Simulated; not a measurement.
**ClH3OSn: energy of protonation at one site from a Python script**

A script is to give the energy of protonation at one site; the system is ClH3OSn.

Computed with the Python package of the program. Level of theory: B3LYP/def2-SVP.

**1. The system**

Bond lengths: O1–Sn2 1.966 Å, Sn2–Cl3 2.326 Å, O1–H4 1.013 Å, Sn2–H5 1.763 Å, Sn2–H6 1.760 Å. Angles: O1–Sn2–Cl3 107.2°, O1–Sn2–H5 109.8°, O1–Sn2–H6 111.0°, Cl3–Sn2–H5 109.5°, Cl3–Sn2–H6 109.8°, H5–Sn2–H6 109.4°, Sn2–O1–H4 99.4°.

No structure file is read: the coordinates are typed or built in the script.

**2. Script**

pa_clh3osn.py reads:

```python
"""Adding a proton to ClH3OSn."""

import dft as az
from ase import Atoms
import numpy as np

BASIS = "def2-SVP"
XC = "b3lyp"
NET_CHARGE = 1
FORCE_TOL = 0.01

atoms = Atoms(["O", "Sn", "Cl", "H", "H", "H"], positions=[
    (-1.0937, -1.0864, -0.4597),
    (0.2996, 0.1706, 0.1265),
    (2.077, -1.0969, 0.929),
    (-1.7814, -0.4255, -0.7996),
    (0.8409, 1.1441, -1.2401),
    (-0.3004, 1.2301, 1.3978),
])
mol = az.Crystal.molecule_from_ase(atoms)

base = mol.calculation().basis(gaussian=BASIS).functional(XC)
symbols = [site.symbol for site in mol.cartesian_sites]
start = np.array([site.position_ang for site in mol.cartesian_sites], dtype=float)
report = base.relax(force_tolerance=0.01).run(threads=1, pin="off").report
end = np.array(report["positions_ang"])

# put the proton on the side away from the neighbours, slightly off axis
away = sum((end[0] - end[j]) / np.linalg.norm(end[0] - end[j]) for j in [1, 3]) + np.array([0.15, 0.1, -0.2])
proton = end[0] + 1.0 * away / np.linalg.norm(away)
acid = az.Crystal.molecule()
for symbol, place in zip(symbols, end):
    acid = acid.atom(symbol, place.tolist())
acid = acid.atom("H", proton.tolist())
protonated = (
    acid.calculation()
    .basis(gaussian=BASIS)
    .functional(XC)
    .charge(NET_CHARGE)
    .relax(force_tolerance=FORCE_TOL, max_steps=80)
)
after = protonated.run(threads=1, pin="off").report
xyz = np.array(after["positions_ang"])
reach = np.linalg.norm(xyz[:-1] - xyz[-1], axis=1)
print(f"base {report['free_energy_ev']:.5f} eV, protonated {after['free_energy_ev']:.5f} eV")
print(f"the proton ends {reach.min():.3f} A from {symbols[reach.argmin()]}{reach.argmin()}")
print(f"electronic proton affinity {23.060548 * (report['free_energy_ev'] - after['free_energy_ev']):.1f} kcal/mol")
```

**3. The input behind the calls**

The package turns the script's settings into the engine's input (first run):

```yaml
crystal:
  periodic: [false, false, false]
  atoms:
    - { symbol: O, position_ang: [-1.0937, -1.0864, -0.4597] }
    - { symbol: Sn, position_ang: [0.2996, 0.1706, 0.1265] }
    - { symbol: Cl, position_ang: [2.077, -1.0969, 0.929] }
    - { symbol: H, position_ang: [-1.7814, -0.4255, -0.7996] }
    - { symbol: H, position_ang: [0.8409, 1.1441, -1.2401] }
    - { symbol: H, position_ang: [-0.3004, 1.2301, 1.3978] }
basis:
  gaussian:
    orbitals: def2-SVP
hamiltonian:
  xc: b3lyp
relax:
  f_tol: 0.01
```

**4. The run**

Run with:

```bash
$ python pa_clh3osn.py
```

The log of the run:

```text
base -20447.71249 eV, protonated -20456.76059 eV
the proton ends 0.974 A from O0
electronic proton affinity 208.7 kcal/mol
```

Run time: 2.4 min. Hardware: 1 thread of Arm Neoverse V1, shared host; peak memory 0.24 GiB.

**5. Inputs of later runs**

The engine's inputs for the other runs:

Run 2, against run 1:

```diff
@@ -4,6 +4,7 @@
-    - { symbol: O, position_ang: [-1.0937, -1.0864, -0.4597] }
-    - { symbol: Sn, position_ang: [0.2996, 0.1706, 0.1265] }
-    - { symbol: Cl, position_ang: [2.077, -1.0969, 0.929] }
-    - { symbol: H, position_ang: [-1.7814, -0.4255, -0.7996] }
-    - { symbol: H, position_ang: [0.8409, 1.1441, -1.2401] }
-    - { symbol: H, position_ang: [-0.3004, 1.2301, 1.3978] }
+    - { symbol: O, position_ang: [-1.4503786780304129, -0.5456646523718358, -0.27834232426286654] }
+    - { symbol: Sn, position_ang: [0.2451933932133971, 0.39200222454362926, 0.1652800435421327] }
+    - { symbol: Cl, position_ang: [1.878542983033293, -1.2537374638327174, 0.6781612315793305] }
+    - { symbol: H, position_ang: [-1.3532163430702877, -1.182279284677263, -1.00081334757488] }
+    - { symbol: H, position_ang: [0.8448907321598192, 1.255152947171817, -1.1916626317571375] }
+    - { symbol: H, position_ang: [-0.12303208730580882, 1.2705262291663688, 1.5812770284734203] }
+    - { symbol: H, position_ang: [-2.3312742310572867, -0.2320341893923994, 0.07614174780354155] }
@@ -14,0 +16 @@
+total_charge: 1.0
@@ -16,0 +19 @@
+  max_steps: 80
```

**6. What the script built**

Run 2 starts from these 7 atoms:

```xyz
7

O    -1.450   -0.546   -0.278
Sn    0.245    0.392    0.165
Cl    1.879   -1.254    0.678
H    -1.353   -1.182   -1.001
H     0.845    1.255   -1.192
H    -0.123    1.271    1.581
H    -2.331   -0.232    0.076
```

**7. The engine's runs**

One row for each of the 2 runs:

```tsv
run	system	energy (eV)	SCF cycles in all	CPU time (s)
1	ClH3OSn	-20447.7125	170	66
2	ClH4OSn, charge +1	-20456.7606	182	79
```

Totals carry meaning only in balanced differences at one level of theory.

**8. How the relaxation of run 1 went**

Relaxation path:

| step | energy from step 1 (eV) | largest force component (eV/Å) |
| --- | --- | --- |
| 1 | 0.0000 | 1.6629 |
| 2 | -0.1181 | 1.2257 |
| 3 | -0.1597 | 0.6590 |
| 4 | -0.1691 | 0.0461 |
| 5 | -0.1696 | 0.0205 |
| 6 | -0.1702 | 0.1133 |
| 7 | -0.1667 | 0.5925 |
| 8 | -0.1718 | 0.1208 |
| 9 | -0.1731 | 0.4092 |
| 10 | -0.1938 | 0.1792 |
| 11 | -0.2305 | 0.2902 |
| 12 | -0.2617 | 0.2331 |
| 13 | -0.2639 | 0.4097 |
| 14 | -0.0992 | 2.6456 |
| 15 | -0.2764 | 0.0915 |
| 16 | -0.2689 | 0.8197 |
| 17 | -0.2791 | 0.0699 |
| 18 | -0.2801 | 0.0642 |
| 19 | -0.2808 | 0.0062 |
| 20 | -0.2809 | 0.0194 |
| 21 | -0.2809 | 0.0012 |

Step 1 is the start. Steps 7, 14, 16 were tried and not accepted.

Before: Bond lengths: O1–Sn2 1.966 Å, Sn2–Cl3 2.326 Å, O1–H4 1.013 Å, Sn2–H5 1.763 Å, Sn2–H6 1.760 Å. Angles: O1–Sn2–Cl3 107.2°, O1–Sn2–H5 109.8°, O1–Sn2–H6 111.0°, Cl3–Sn2–H5 109.5°, Cl3–Sn2–H6 109.8°, H5–Sn2–H6 109.4°, Sn2–O1–H4 99.4°.

After: Bond lengths: O1–Sn2 1.988 Å, Sn2–Cl3 2.375 Å, O1–H4 0.968 Å, Sn2–H5 1.716 Å, Sn2–H6 1.707 Å. Angles: O1–Sn2–Cl3 107.9°, O1–Sn2–H5 111.0°, O1–Sn2–H6 104.1°, Cl3–Sn2–H5 106.2°, Cl3–Sn2–H6 109.0°, H5–Sn2–H6 118.2°, Sn2–O1–H4 113.0°.

**9. How the relaxation of run 2 went**

Relaxation path:

| step | energy from step 1 (eV) | largest force component (eV/Å) |
| --- | --- | --- |
| 1 | 0.0000 | 4.3021 |
| 2 | -0.6499 | 0.8953 |
| 3 | -0.7592 | 0.6496 |
| 4 | -0.7743 | 0.1545 |
| 5 | -0.7753 | 0.0507 |
| 6 | -0.7751 | 0.0987 |
| 7 | -0.7755 | 0.0072 |
| 8 | -0.7760 | 0.0604 |
| 9 | -0.7756 | 0.1976 |
| 10 | -0.7765 | 0.0499 |
| 11 | -0.7769 | 0.1355 |
| 12 | -0.7774 | 0.1086 |
| 13 | -0.7789 | 0.0139 |
| 14 | -0.7788 | 0.0178 |
| 15 | -0.7789 | 0.0078 |
| 16 | -0.7788 | 0.1722 |
| 17 | -0.7793 | 0.0479 |
| 18 | -0.7795 | 0.1027 |
| 19 | -0.7797 | 0.0389 |
| 20 | -0.7800 | 0.0021 |
| 21 | -0.7800 | 0.0153 |
| 22 | -0.7801 | 0.0212 |
| 23 | -0.7801 | 0.0119 |
| 24 | -0.7801 | 0.0045 |

Step 1 is the start. Steps 6, 9, 14, 16 were tried and not accepted.

Before: Bond lengths: O1–Sn2 1.988 Å, Sn2–Cl3 2.375 Å, O1–H4 0.968 Å, Sn2–H5 1.716 Å, Sn2–H6 1.707 Å, O1–H7 1.000 Å. Angles: O1–Sn2–Cl3 107.9°, O1–Sn2–H5 111.0°, O1–Sn2–H6 104.1°, Cl3–Sn2–H5 106.2°, Cl3–Sn2–H6 109.0°, H5–Sn2–H6 118.2°, Sn2–O1–H4 113.0°, Sn2–O1–H7 121.6°, H4–O1–H7 124.0°.

After: Bond lengths: O1–Sn2 2.241 Å, Sn2–Cl3 2.312 Å, O1–H4 0.974 Å, Sn2–H5 1.695 Å, Sn2–H6 1.695 Å, O1–H7 0.974 Å. Angles: O1–Sn2–Cl3 100.2°, O1–Sn2–H5 95.5°, O1–Sn2–H6 95.5°, Cl3–Sn2–H5 113.5°, Cl3–Sn2–H6 113.5°, H5–Sn2–H6 128.7°, Sn2–O1–H4 123.6°, Sn2–O1–H7 123.7°, H4–O1–H7 107.8°.

**10. Summary of results**

```
                             quantity           value
           electronic proton affinity  208.7 kcal/mol
                        runs compared               2
     moves of the relaxation of run 1              17
               energy gained in run 1        0.281 eV
last largest force component of run 1     0.0012 eV/Å
     moves of the relaxation of run 2              19
               energy gained in run 2        0.780 eV
last largest force component of run 2     0.0045 eV/Å
```

In words: Run 1: The relaxation took 17 moves; the largest shift is 0.892 Å, of atom 4 (H). So large a move can change the bonding: the results belong to the relaxed structure. Run 2: The relaxation took 19 moves; the largest shift is 0.614 Å, of atom 7 (H). What to keep in mind:
- The proton is put on one chosen atom, which needn't be the most basic site, so the molecule's proton affinity can be higher; the ends are stationary points, not checked by frequencies, and zero-point and thermal terms count only where printed.
- def2 sets replace the cores of elements past krypton by effective core potentials.
- b3lyp holds the VWN-RPA fit, as in Gaussian; the form of ORCA and Turbomole is b3lyp5.
